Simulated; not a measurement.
# BaSc3: one candidate structure, part 2 of 3

Where does BaSc3 go from the start given, Li3N type (P6/mmm, No. 191)?

DFT PBE, scalar-relativistic, plane waves, PAW. Earlier steps stand in the parts before.

**3. A loose first relaxation (candidate A)**

The input, input.yaml:

```yaml
crystal:
  lattice:
    - [4.7835062688, 0.0, 0.0]
    - [-2.3917531344, 4.142637948, 0.0]
    - [0.0, 0.0, 5.0484944772]
  atoms:
    - { symbol: Ba, position: [0.0, 0.0, 0.0] }
    - { symbol: Sc, position: [0.0, 0.0, 0.5] }
    - { symbol: Sc, position: [0.3333333333, 0.6666666667, 0.0] }
    - { symbol: Sc, position: [0.6666666667, 0.3333333333, 0.0] }
basis:
  ecutwfc: 420
kpoints:
  mp_grid: { grid: [6, 6, 4] }
hamiltonian:
  xc: pbe
scf:
  occupations: { method: gaussian, width: 0.1 }
  lower_state_search: "off"
output:
  forces: true
  stress: true
  eigenvalues: true
relax:
  adjacent_minimum: "off"
  f_tol: 0.04
  max_steps: 70
  cell: { stress_tol: 0.4 }
```

Run with:

```sh
> dft run input.yaml --threads 1 --pin off --max-ram 2560MiB --backend cpu --events-out ev --progress --plain --runs-dir out
```

The program printed:

```text
Warning: RAYON_NUM_THREADS=1 ignored (pool sized by the plan → 1); use --threads N
Engine: dft, x86_64-unknown-linux-gnu
Pseudopotentials: kind: paw
Pseudopotential: Ba, paw, valence charge 10, recommended cutoff 420 eV (normal), Ba.paw
Pseudopotential: Sc, paw, valence charge 11, recommended cutoff 420 eV (normal), Sc.paw
Functional definition: PBE
  parameter kappa = 0.804
  parameter beta = 0.06672455060314922
  exchange = pbe_x(kappa = kappa, mu = beta*pi^2/3)
  correlation = pbe_c(beta = beta)
Crystal: 4 atoms, lattice volume = 100.043 Å³
Basis set: ecut = 420 eV, 1955 PW (Γ), exchange–correlation on 64×64×72 points (8 copies of the dense FFT grid, shifted against one another)
Bands: 26, of which v1, the nominal top of the filled ones, is band 22 counted from 1 (21 counted from 0)
Symmetry: 24 space group operations
Space group: P6/mmm (ITA 191), of the structure as read, at distance tolerance 4.6e-5 Å
k-points: 21 of 144
Non-local potential: Ba, projectors of the file, l = 0: 3, l = 1: 2, l = 2: 2, l = 3: 2
Non-local potential: Sc, projectors of the file, l = 0: 3, l = 1: 2, l = 2: 3, l = 3: 1
PAW form: soft (Blöchl's): semilocal exchange-correlation on the pseudo side does not see the compensation charge
PAW one-centre angular grid: Ba, 194 points (default); XC on 64 Gauss nodes
PAW one-centre angular grid: Sc, 590 points (default); XC on 64 Gauss nodes
Initial density: superposition of atomic densities (neutral atoms: chi_scale 0, normalization atom), corrected by the library's trained network
Initial wavefunctions: pseudopotential atomic-orbital guess
Functional: x = pbe(κ = 0.804, μ = 0.2195149727645171), c = pbe(β = 0.06672455060314922)
SCF iter   1: F=—  HF=-12350.387628 eV  |F-HF|=—  |Δ(HF+E_count)|=         —  Δρ=2.13e-2  dr2=1.24e0  ethr=1.77e-3  ⟨swp⟩=6.3  Hψ=2526  notcnv=0
preconditioner: auto → Kerker (q_TF=auto, 2.370 Å⁻¹)  [metal: Δε(μ)=0.052 eV  Ē_g=6.572 eV  σ=0.100 eV  W_gap=0.28  n_scr=20 (ndim 8)  ℏωp=15.3 eV  f_vac=0.000  D(μ)=3.62/eV (n_scr^D=22)]
SCF iter   2: F=—  HF=-12350.220218 eV  |F-HF|=—  |Δ(HF+E_count)|=   1.67e-1  Δρ=9.31e-3  dr2=1.30e-1  ethr=1.77e-3  ⟨swp⟩=3.2  Hψ=1013  notcnv=0
SCF iter   3: F=—  HF=-12350.202714 eV  |F-HF|=—  |Δ(HF+E_count)|=   1.75e-2  Δρ=4.44e-3  dr2=3.55e-2  ethr=3.02e-4  ⟨swp⟩=2.0  Hψ=768  notcnv=0
SCF iter   4: F=—  HF=-12350.195716 eV  |F-HF|=—  |Δ(HF+E_count)|=   7.00e-3  Δρ=7.11e-4  dr2=8.23e-4  ethr=8.25e-5  ⟨swp⟩=2.0  Hψ=813  notcnv=0
SCF iter   5: F=—  HF=-12350.195609 eV  |F-HF|=—  |Δ(HF+E_count)|=   1.08e-4  Δρ=2.06e-4  dr2=1.56e-4  ethr=1.91e-6  ⟨swp⟩=2.0  Hψ=920  notcnv=0
SCF iter   6: F=—  HF=-12350.195595 eV  |F-HF|=—  |Δ(HF+E_count)|=   1.34e-5  Δρ=6.46e-5  dr2=6.29e-6  ethr=3.63e-7  ⟨swp⟩=2.0  Hψ=728  notcnv=0
SCF iter   7: F=—  HF=-12350.195517 eV  |F-HF|=—  |Δ(HF+E_count)|=   7.81e-5  Δρ=2.17e-5  dr2=7.47e-7  ethr=1.46e-8  ⟨swp⟩=2.0  Hψ=869  notcnv=0
SCF iter   8: F=—  HF=-12350.195517 eV  |F-HF|=—  |Δ(HF+E_count)|=  1.40e-10  Δρ=9.51e-6  dr2=2.59e-7  ethr=2.33e-10  ⟨swp⟩=6.8  Hψ=2900  notcnv=0
SCF iter   9: F=-12350.195517 eV  HF=-12350.195517 eV  |F-HF|=2.69e-10  |Δ(HF+E_count)|=   1.47e-8  Δρ=1.33e-6  dr2=2.79e-9  ethr=2.33e-10  ⟨swp⟩=4.2  Hψ=1851  notcnv=0
SCF 1 converged in 9 iterations: F = -12350.195517 eV  dr2 = 2.79e-9
relax step   1: F+E_penalty+E_count = -12350.19551698 eV  Δ(F+E_penalty+E_count) = +0.000e0 eV  max|allowed force component| = 7.401e-17 eV/Å  Δτ_max = 0.0000 Å  P = +14.613 GPa  Ω = 100.043 Å³  (9 SCF iters, dr2 threshold 1.00e-7 eV, accepted)
Crystal: 4 atoms, lattice volume = 112.470 Å³
Basis set: ecut = 420 eV, 2195 PW (Γ), exchange–correlation on 64×64×72 points (8 copies of the dense FFT grid, shifted against one another)
Initial density: handed on by an earlier stage of this run
Initial wavefunctions: those handed on with the density
SCF iter   1: F=—  HF=-12351.316507 eV  |F-HF|=—  |Δ(HF+E_count)|=         —  Δρ=2.21e-2  dr2=1.99e0  ethr=3.10e-3  ⟨swp⟩=8.9  Hψ=2772  notcnv=0
preconditioner: auto → Kerker (q_TF=auto, 2.324 Å⁻¹)  [metal: Δε(μ)=0.025 eV  Ē_g=6.185 eV  σ=0.100 eV  W_gap=0.14  n_scr=20 (ndim 8)  ℏωp=14.4 eV  f_vac=0.000  D(μ)=6.26/eV (n_scr^D=70)]
SCF iter   2: F=—  HF=-12351.160525 eV  |F-HF|=—  |Δ(HF+E_count)|=   1.56e-1  Δρ=8.76e-3  dr2=3.56e-1  ethr=3.10e-3  ⟨swp⟩=2.0  Hψ=776  notcnv=0
SCF iter   3: F=—  HF=-12351.115229 eV  |F-HF|=—  |Δ(HF+E_count)|=   4.53e-2  Δρ=1.88e-3  dr2=1.36e-2  ethr=8.28e-4  ⟨swp⟩=2.7  Hψ=1122  notcnv=0
SCF iter   4: F=—  HF=-12351.112493 eV  |F-HF|=—  |Δ(HF+E_count)|=   2.74e-3  Δρ=6.97e-4  dr2=1.30e-3  ethr=3.16e-5  ⟨swp⟩=2.0  Hψ=771  notcnv=0
SCF iter   5: F=—  HF=-12351.112344 eV  |F-HF|=—  |Δ(HF+E_count)|=   1.49e-4  Δρ=3.04e-4  dr2=1.67e-4  ethr=3.01e-6  ⟨swp⟩=2.3  Hψ=855  notcnv=0
SCF iter   6: F=—  HF=-12351.112266 eV  |F-HF|=—  |Δ(HF+E_count)|=   7.76e-5  Δρ=8.76e-5  dr2=1.21e-5  ethr=3.87e-7  ⟨swp⟩=2.1  Hψ=895  notcnv=0
SCF iter   7: F=—  HF=-12351.112270 eV  |F-HF|=—  |Δ(HF+E_count)|=   4.23e-6  Δρ=2.30e-5  dr2=8.05e-7  ethr=2.82e-8  ⟨swp⟩=2.0  Hψ=768  notcnv=0
SCF iter   8: F=-12351.112271 eV  HF=-12351.112271 eV  |F-HF|=6.10e-9  |Δ(HF+E_count)|=   4.39e-7  Δρ=5.36e-6  dr2=3.92e-8  ethr=9.30e-10  ⟨swp⟩=8.6  Hψ=3038  notcnv=0
SCF 2 converged in 8 iterations: F = -12351.112271 eV  dr2 = 3.92e-8
relax step   2: F+E_penalty+E_count = -12351.11227071 eV  Δ(F+E_penalty+E_count) = -9.168e-1 eV  max|allowed force component| = 9.946e-17 eV/Å  Δτ_max = 0.0000 Å  P = +7.686 GPa  Ω = 112.470 Å³  energy of the carried Pulay correction = -1.638e-3 eV  (8 SCF iters, dr2 threshold 4.00e-7 eV, accepted)
Crystal: 4 atoms, lattice volume = 126.245 Å³
Basis set: ecut = 420 eV, 2495 PW (Γ), exchange–correlation on 64×64×72 points (8 copies of the dense FFT grid, shifted against one another)
iter 1 solved again at ethr=2.46e-3 eV; its pass at ethr=3.10e-3 eV (dr2=1.06e0 eV) is discarded
SCF iter   1: F=—  HF=-12351.723200 eV  |F-HF|=—  |Δ(HF+E_count)|=         —  Δρ=1.53e-2  dr2=1.08e0  ethr=2.46e-3  ⟨swp⟩=1.8  Hψ=3544  notcnv=0
preconditioner: auto → Kerker (q_TF=auto, 2.280 Å⁻¹)  [metal: Δε(μ)=0.019 eV  Ē_g=5.764 eV  σ=0.100 eV  W_gap=0.10  n_scr=20 (ndim 8)  ℏωp=13.4 eV  f_vac=0.000  D(μ)=5.62/eV (n_scr^D=58)]
SCF iter   2: F=—  HF=-12351.624701 eV  |F-HF|=—  |Δ(HF+E_count)|=   9.85e-2  Δρ=6.41e-3  dr2=2.16e-1  ethr=2.46e-3  ⟨swp⟩=2.6  Hψ=907  notcnv=0
SCF iter   3: F=—  HF=-12351.592748 eV  |F-HF|=—  |Δ(HF+E_count)|=   3.20e-2  Δρ=1.77e-3  dr2=1.45e-2  ethr=5.03e-4  ⟨swp⟩=2.4  Hψ=880  notcnv=0
SCF iter   4: F=—  HF=-12351.590709 eV  |F-HF|=—  |Δ(HF+E_count)|=   2.04e-3  Δρ=7.19e-4  dr2=1.24e-3  ethr=3.38e-5  ⟨swp⟩=2.1  Hψ=884  notcnv=0
SCF iter   5: F=—  HF=-12351.590679 eV  |F-HF|=—  |Δ(HF+E_count)|=   3.04e-5  Δρ=3.25e-4  dr2=2.12e-4  ethr=2.88e-6  ⟨swp⟩=2.0  Hψ=952  notcnv=0
SCF iter   6: F=—  HF=-12351.590649 eV  |F-HF|=—  |Δ(HF+E_count)|=   2.94e-5  Δρ=1.23e-4  dr2=2.11e-5  ethr=4.93e-7  ⟨swp⟩=2.2  Hψ=980  notcnv=0
SCF iter   7: F=—  HF=-12351.590652 eV  |F-HF|=—  |Δ(HF+E_count)|=   2.50e-6  Δρ=3.46e-5  dr2=1.98e-6  ethr=4.91e-8  ⟨swp⟩=2.2  Hψ=973  notcnv=0
SCF iter   8: F=-12351.590653 eV  HF=-12351.590653 eV  |F-HF|=2.01e-8  |Δ(HF+E_count)|=   1.08e-6  Δρ=7.60e-6  dr2=1.19e-7  ethr=9.30e-10  ⟨swp⟩=9.2  Hψ=3266  notcnv=0
SCF 3 converged in 8 iterations: F = -12351.590653 eV  dr2 = 1.19e-7
relax step   3: F+E_penalty+E_count = -12351.59065279 eV  Δ(F+E_penalty+E_count) = -4.784e-1 eV  max|allowed force component| = 1.527e-16 eV/Å  Δτ_max = 0.0000 Å  P = +3.146 GPa  Ω = 126.245 Å³  energy of the carried Pulay correction = -3.134e-3 eV  (8 SCF iters, dr2 threshold 4.00e-7 eV, accepted)
Crystal: 4 atoms, lattice volume = 137.917 Å³
Basis set: ecut = 420 eV, 2665 PW (Γ), exchange–correlation on 64×64×72 points (8 copies of the dense FFT grid, shifted against one another)
iter 1 solved again at ethr=5.45e-4 eV; its pass at ethr=3.10e-3 eV (dr2=2.35e-1 eV) is discarded
SCF iter   1: F=—  HF=-12351.759386 eV  |F-HF|=—  |Δ(HF+E_count)|=         —  Δρ=6.90e-3  dr2=2.38e-1  ethr=5.45e-4  ⟨swp⟩=1.9  Hψ=3774  notcnv=0
preconditioner: auto → Kerker (q_TF=auto, 2.247 Å⁻¹)  [metal: Δε(μ)=0.057 eV  Ē_g=1.613 eV  σ=0.100 eV  W_gap=0.29  n_scr=20 (ndim 8)  ℏωp=10.5 eV  f_vac=0.000  D(μ)=5.66/eV (n_scr^D=58)]
SCF iter   2: F=—  HF=-12351.734316 eV  |F-HF|=—  |Δ(HF+E_count)|=   2.51e-2  Δρ=3.77e-3  dr2=7.99e-2  ethr=5.45e-4  ⟨swp⟩=2.3  Hψ=784  notcnv=0
SCF iter   3: F=—  HF=-12351.723023 eV  |F-HF|=—  |Δ(HF+E_count)|=   1.13e-2  Δρ=1.63e-3  dr2=1.01e-2  ethr=1.86e-4  ⟨swp⟩=2.2  Hψ=720  notcnv=0
SCF iter   4: F=—  HF=-12351.722948 eV  |F-HF|=—  |Δ(HF+E_count)|=   7.43e-5  Δρ=1.34e-3  dr2=7.68e-3  ethr=2.34e-5  ⟨swp⟩=2.3  Hψ=942  notcnv=0
SCF iter   5: F=—  HF=-12351.722298 eV  |F-HF|=—  |Δ(HF+E_count)|=   6.50e-4  Δρ=7.62e-4  dr2=2.55e-3  ethr=1.79e-5  ⟨swp⟩=1.6  Hψ=581  notcnv=0
SCF iter   6: F=—  HF=-12351.722123 eV  |F-HF|=—  |Δ(HF+E_count)|=   1.75e-4  Δρ=9.02e-5  dr2=2.33e-5  ethr=5.93e-6  ⟨swp⟩=2.0  Hψ=798  notcnv=0
SCF iter   7: F=—  HF=-12351.722191 eV  |F-HF|=—  |Δ(HF+E_count)|=   6.84e-5  Δρ=4.52e-5  dr2=3.54e-6  ethr=5.41e-8  ⟨swp⟩=2.3  Hψ=1046  notcnv=0
SCF iter   8: F=—  HF=-12351.722192 eV  |F-HF|=—  |Δ(HF+E_count)|=   4.96e-7  Δρ=2.41e-5  dr2=1.20e-6  ethr=8.23e-9  ⟨swp⟩=2.2  Hψ=1005  notcnv=0
SCF iter   9: F=-12351.722192 eV  HF=-12351.722192 eV  |F-HF|=1.36e-7  |Δ(HF+E_count)|=   2.01e-7  Δρ=7.04e-6  dr2=1.61e-7  ethr=9.30e-10  ⟨swp⟩=7.4  Hψ=3455  notcnv=0
SCF 4 converged in 9 iterations: F = -12351.722192 eV  dr2 = 1.61e-7
relax step   4: F+E_penalty+E_count = -12351.72219156 eV  Δ(F+E_penalty+E_count) = -1.315e-1 eV  max|allowed force component| = 7.286e-17 eV/Å  Δτ_max = 0.0000 Å  P = +0.573 GPa  Ω = 137.917 Å³  energy of the carried Pulay correction = -4.202e-3 eV  (9 SCF iters, dr2 threshold 4.00e-7 eV, accepted)
Crystal: 4 atoms, lattice volume = 140.881 Å³
Basis set: ecut = 420 eV, 2737 PW (Γ), exchange–correlation on 64×64×72 points (8 copies of the dense FFT grid, shifted against one another)
iter 1 solved again at ethr=1.08e-5 eV; its pass at ethr=3.10e-3 eV (dr2=4.63e-3 eV) is discarded
SCF iter   1: F=—  HF=-12351.729219 eV  |F-HF|=—  |Δ(HF+E_count)|=         —  Δρ=1.13e-3  dr2=4.68e-3  ethr=1.08e-5  ⟨swp⟩=2.5  Hψ=3700  notcnv=0
preconditioner: auto → Kerker (q_TF=auto, 2.239 Å⁻¹)  [metal: Δε(μ)=0.043 eV  Ē_g=1.581 eV  σ=0.100 eV  W_gap=0.23  n_scr=20 (ndim 8)  ℏωp=10.4 eV  f_vac=0.000  D(μ)=5.58/eV (n_scr^D=58)]
SCF iter   2: F=—  HF=-12351.728528 eV  |F-HF|=—  |Δ(HF+E_count)|=   6.91e-4  Δρ=7.44e-4  dr2=2.51e-3  ethr=1.08e-5  ⟨swp⟩=1.0  Hψ=546  notcnv=0
SCF iter   3: F=—  HF=-12351.727938 eV  |F-HF|=—  |Δ(HF+E_count)|=   5.90e-4  Δρ=2.56e-4  dr2=1.06e-4  ethr=5.83e-6  ⟨swp⟩=2.3  Hψ=831  notcnv=0
SCF iter   4: F=—  HF=-12351.728057 eV  |F-HF|=—  |Δ(HF+E_count)|=   1.19e-4  Δρ=1.59e-4  dr2=7.52e-5  ethr=2.46e-7  ⟨swp⟩=2.5  Hψ=1058  notcnv=0
SCF iter   5: F=—  HF=-12351.728042 eV  |F-HF|=—  |Δ(HF+E_count)|=   1.51e-5  Δρ=5.96e-5  dr2=1.52e-5  ethr=1.75e-7  ⟨swp⟩=2.0  Hψ=898  notcnv=0
SCF iter   6: F=—  HF=-12351.728040 eV  |F-HF|=—  |Δ(HF+E_count)|=   1.86e-6  Δρ=1.54e-5  dr2=5.03e-7  ethr=3.53e-8  ⟨swp⟩=2.0  Hψ=807  notcnv=0
SCF iter   7: F=-12351.728040 eV  HF=-12351.728040 eV  |F-HF|=1.17e-8  |Δ(HF+E_count)|=   1.82e-7  Δρ=5.81e-6  dr2=6.04e-8  ethr=9.30e-10  ⟨swp⟩=8.7  Hψ=3121  notcnv=0
SCF 5 converged in 7 iterations: F = -12351.728040 eV  dr2 = 6.04e-8
relax step   5: F+E_penalty+E_count = -12351.72804008 eV  Δ(F+E_penalty+E_count) = -5.849e-3 eV  max|allowed force component| = 1.365e-16 eV/Å  Δτ_max = 0.0000 Å  P = +0.086 GPa  Ω = 140.881 Å³  energy of the carried Pulay correction = -4.449e-3 eV  (7 SCF iters, dr2 threshold 4.00e-7 eV, accepted)
Basis set: ecut = 420 eV, 2737 PW (Γ), exchange–correlation on 80×80×80 points (8 copies of the dense FFT grid, shifted against one another)
Initial wavefunctions: pseudopotential atomic-orbital guess (no wavefunctions were taken with the density)
iter 1 solved again at ethr=5.09e-7 eV; its pass at ethr=3.10e-3 eV (dr2=2.19e-4 eV) is discarded
SCF iter   1: F=—  HF=-12351.740422 eV  |F-HF|=—  |Δ(HF+E_count)|=         —  Δρ=3.40e-4  dr2=2.23e-5  ethr=5.09e-7  ⟨swp⟩=4.1  Hψ=4272  notcnv=0
preconditioner: auto → Kerker (q_TF=auto, 2.239 Å⁻¹)  [metal: Δε(μ)=0.037 eV  Ē_g=1.578 eV  σ=0.100 eV  W_gap=0.20  n_scr=20 (ndim 8)  ℏωp=10.4 eV  f_vac=0.000  D(μ)=5.60/eV (n_scr^D=58)]
SCF iter   2: F=—  HF=-12351.740466 eV  |F-HF|=—  |Δ(HF+E_count)|=   4.38e-5  Δρ=1.74e-4  dr2=5.94e-6  ethr=5.19e-8  ⟨swp⟩=2.9  Hψ=1005  notcnv=0
SCF iter   3: F=—  HF=-12351.740488 eV  |F-HF|=—  |Δ(HF+E_count)|=   2.20e-5  Δρ=2.52e-5  dr2=1.49e-7  ethr=1.38e-8  ⟨swp⟩=3.0  Hψ=996  notcnv=0
SCF iter   4: F=—  HF=-12351.740489 eV  |F-HF|=—  |Δ(HF+E_count)|=   1.55e-6  Δρ=3.55e-6  dr2=9.32e-9  ethr=3.46e-10  ⟨swp⟩=2.0  Hψ=997  notcnv=0
iter 5 did not close the SCF: its close was put off for the readings that it lacked (scf_convergence_deferred on its scf_iter line)
SCF iter   5: F=-12351.740489 eV  HF=-12351.740489 eV  |F-HF|=1.31e-10  |Δ(HF+E_count)|=   1.10e-8  Δρ=8.80e-7  dr2=1.51e-9  ethr=2.17e-11  ⟨swp⟩=2.2  Hψ=813  notcnv=0
SCF iter   6: F=-12351.740489 eV  HF=-12351.740489 eV  |F-HF|=9.46e-11  |Δ(HF+E_count)|=  5.49e-10  Δρ=2.85e-7  dr2=1.89e-10  ethr=3.52e-12  ⟨swp⟩=2.9  Hψ=1950  notcnv=0
SCF 6 converged in 6 iterations: F = -12351.740489 eV  dr2 = 1.89e-10
relax step   6: F+E_penalty+E_count = -12351.74048936 eV  Δ(F+E_penalty+E_count) = -1.245e-2 eV  max|allowed force component| = 1.538e-16 eV/Å  Δτ_max = 0.0000 Å  P = +0.270 GPa  Ω = 140.881 Å³  stress off target by 2.83e-1 GPa  SCF on the basis re-selected at this cell (its energy is not comparable with the rows above)  (6 SCF iters)
basis re-selected at this cell: Δ(F+E_penalty+E_count) = -1.245e-2 eV, ΔP = +0.184 GPa vs the last step (what re-selecting the basis moved, of the pressure what is left beyond the Pulay correction that the steps carried, after the strain that the cell walked since its last selection, with what the two solves' SCF thresholds leave and, on support functions, any second-order correction that the steps lacked; it is no measure of the basis error at this ecutwfc). The dense FFT grid was sized anew with the basis: this SCF ran on 40×40×40 points, the steps before it on 32×32×36, so part of this shift can come from that change (see relax.cell in the input reference). This SCF's stress stands 2.83e-1 GPa from its target on what of the cell is left free (relax.cell.stress_tol is 4.00e-1 GPa) and its largest allowed force component is 1.54e-16 eV/Å (relax.f_tol is 4.00e-2 eV/Å): within both
SCF converged after 6 iterations
Free energy (F): -12351.740489 eV
Harris-Foulkes:  -12351.740489 eV  (|F-HF|=9.46e-11)
Internal energy: -12351.712500 eV  (E = F + TS)
E sigma→0 (E₀):  -12351.726495 eV
Entropy (-TS):   -0.027989 eV (-6.997 meV/atom)
Fermi energy:    6.861280 eV
--- Per-component energies (eV) ---
  E_band       = -661.364583
  E_kinetic    = 953.708606
  E_local      = -3688.298592  (includes V_loc(G=0)·N_el)
  E_nonlocal   = 314.361025
  E_hartree    = 1333.819447
  E_xc         = -479.152087
  E_vxc        = -521.139896  (∫ρ·V_xc dr)
  E_paw        = -8095.018451  (= ΣΔE_a)
  E_vpaw       = -387.634746  (= ΣTr[D̂ρ^β])
  E_aug_tail   = 0.000028  (compensation charges beyond the density's cutoff)
  E_ewald      = -2691.132477
  E_smearing   = -0.027989  (= −TS)
  E_closure    = -0.000000  (closes the sum)
  Σ components = -12351.740489   (vs F -12351.740489, Δ=0.00e0)
--- Forces (eV/Å), atoms counted from 1 ---
  atom   1  Ba    -0.00000000     0.00000000     0.00000000
  atom   2  Sc     0.00000000    -0.00000000     0.00000000
  atom   3  Sc     0.00000000     0.00000000    -0.00000000
  atom   4  Sc    -0.00000000    -0.00000000     0.00000000
  max |Σ_I F_I| component: 1.39e-17 eV/Å
--- Stress (GPa, compression-positive) ---
        0.263063      -0.000000       0.000000
       -0.000000       0.263063       0.000000
        0.000000       0.000000       0.283458
  P = ⅓ Tr σ = 0.2699 GPa (2.699 kbar)
--- Band table (eV; the first three rows and the last of 21) ---
  k-point 0: bands = ["-43.3316", "-42.9174", "-42.8712", "-22.0585", "-21.9835", "-21.9835", "-21.6185", "-21.6185", "-21.6051", "-21.5592", "-21.4273", "-21.4273", "-20.6006", "-6.0771", "-6.0771", "-6.0747", "3.4708", "5.8746", "6.3652", "6.3652", "6.7708", "6.7708", "7.2644", "7.6628", "7.6628", "8.2315"]
  k-point 1: bands = ["-43.3316", "-42.9174", "-42.8712", "-22.1635", "-21.9832", "-21.9832", "-21.6184", "-21.6184", "-21.6057", "-21.5593", "-21.4274", "-21.4274", "-20.4518", "-6.3044", "-6.0877", "-6.0877", "3.7711", "5.9666", "6.7274", "6.7274", "6.8506", "6.8506", "7.3149", "7.4552", "7.4552", "8.4533"]
  k-point 2: bands = ["-43.3315", "-42.9174", "-42.8712", "-22.2535", "-21.9829", "-21.9829", "-21.6184", "-21.6184", "-21.6061", "-21.5595", "-21.4275", "-21.4275", "-20.3176", "-6.5235", "-6.0982", "-6.0982", "4.2481", "5.3743", "6.9996", "6.9996", "7.2206", "7.2206", "7.5185", "7.5185", "7.8170", "7.8546"]
  k-point 20: bands = ["-43.3315", "-42.8943", "-42.8943", "-22.2729", "-21.9834", "-21.9834", "-21.6760", "-21.5825", "-21.5825", "-21.5245", "-21.5245", "-21.3968", "-20.2534", "-6.5223", "-6.1260", "-6.1260", "5.7376", "5.7376", "5.9770", "5.9770", "6.5294", "6.6733", "7.5453", "7.5453", "7.9943", "8.0221"]
--- Relaxed structure (5 steps of the walk, 5 accepted, 1 SCFs on fresh bases) ---
  F+E_penalty+E_count = -12351.74048936 eV   max|allowed force component| = 1.538e-16 eV/Å   (the final SCF, on the basis selected at the relaxed cell)
  cell:  # Å, volume = 140.8814 Å³
    - [5.457545849107762, -4.229085509539885e-33, -1.97168666489569e-17]
    - [-2.728772924553881, 4.726373347645637, 9.85843332447845e-18]
    - [-2.080910670766882e-17, 2.792625528191421e-34, 5.46170626860175]
  atoms:
    - { symbol: Ba, position: [-4.835467743445515e-34, -2.1826436826207853e-34, 0.0] }
    - { symbol: Sc, position: [3.851859888774472e-34, -2.139361582206187e-34, 0.49999999999999994] }
    - { symbol: Sc, position: [0.33333333333333326, 0.6666666666666666, 2.6575932426122662e-34] }
    - { symbol: Sc, position: [0.6666666666666666, 0.3333333333333333, -3.851859888774472e-34] }
```

Run time: 22 s. Hardware: 1 thread of Intel Xeon 6975P-C (Granite Rapids), shared host; peak memory 0.46 GiB.

Relaxation path:

```
step  E - E(step 1) (eV/cell)  largest force component (eV/Å)  pressure (GPa)  volume (Å³)
   1                   0.0000                          0.0000           14.61       100.04
   2                  -0.9168                          0.0000            7.69       112.47
   3                  -1.3951                          0.0000            3.15       126.25
   4                  -1.5267                          0.0000            0.57       137.92
   5                  -1.5325                          0.0000            0.09       140.88
   6                  -1.5450                          0.0000            0.27       140.88
```

Step 1 is the start. Step 6 repeats the geometry before it on a plane-wave basis chosen anew for that cell, so its energy need not be comparable with the rows above.

|  | before | after | change |
| --- | --- | --- | --- |
| a (Å) | 4.784 | 5.458 | +14.1 % |
| b (Å) | 4.784 | 5.458 | +14.1 % |
| c (Å) | 5.048 | 5.462 | +8.2 % |
| volume (Å³/atom) | 25.01 | 35.22 | +40.8 % |
| shortest distance (Å) | 2.524 | 2.731 | +8.2 % |
| space group (0.01 Å) | P6/mmm | P6/mmm | same |

Forces and stress were held to the start's 24 operations: a distortion of lower symmetry was not tested.

[end of part 2 of 3]
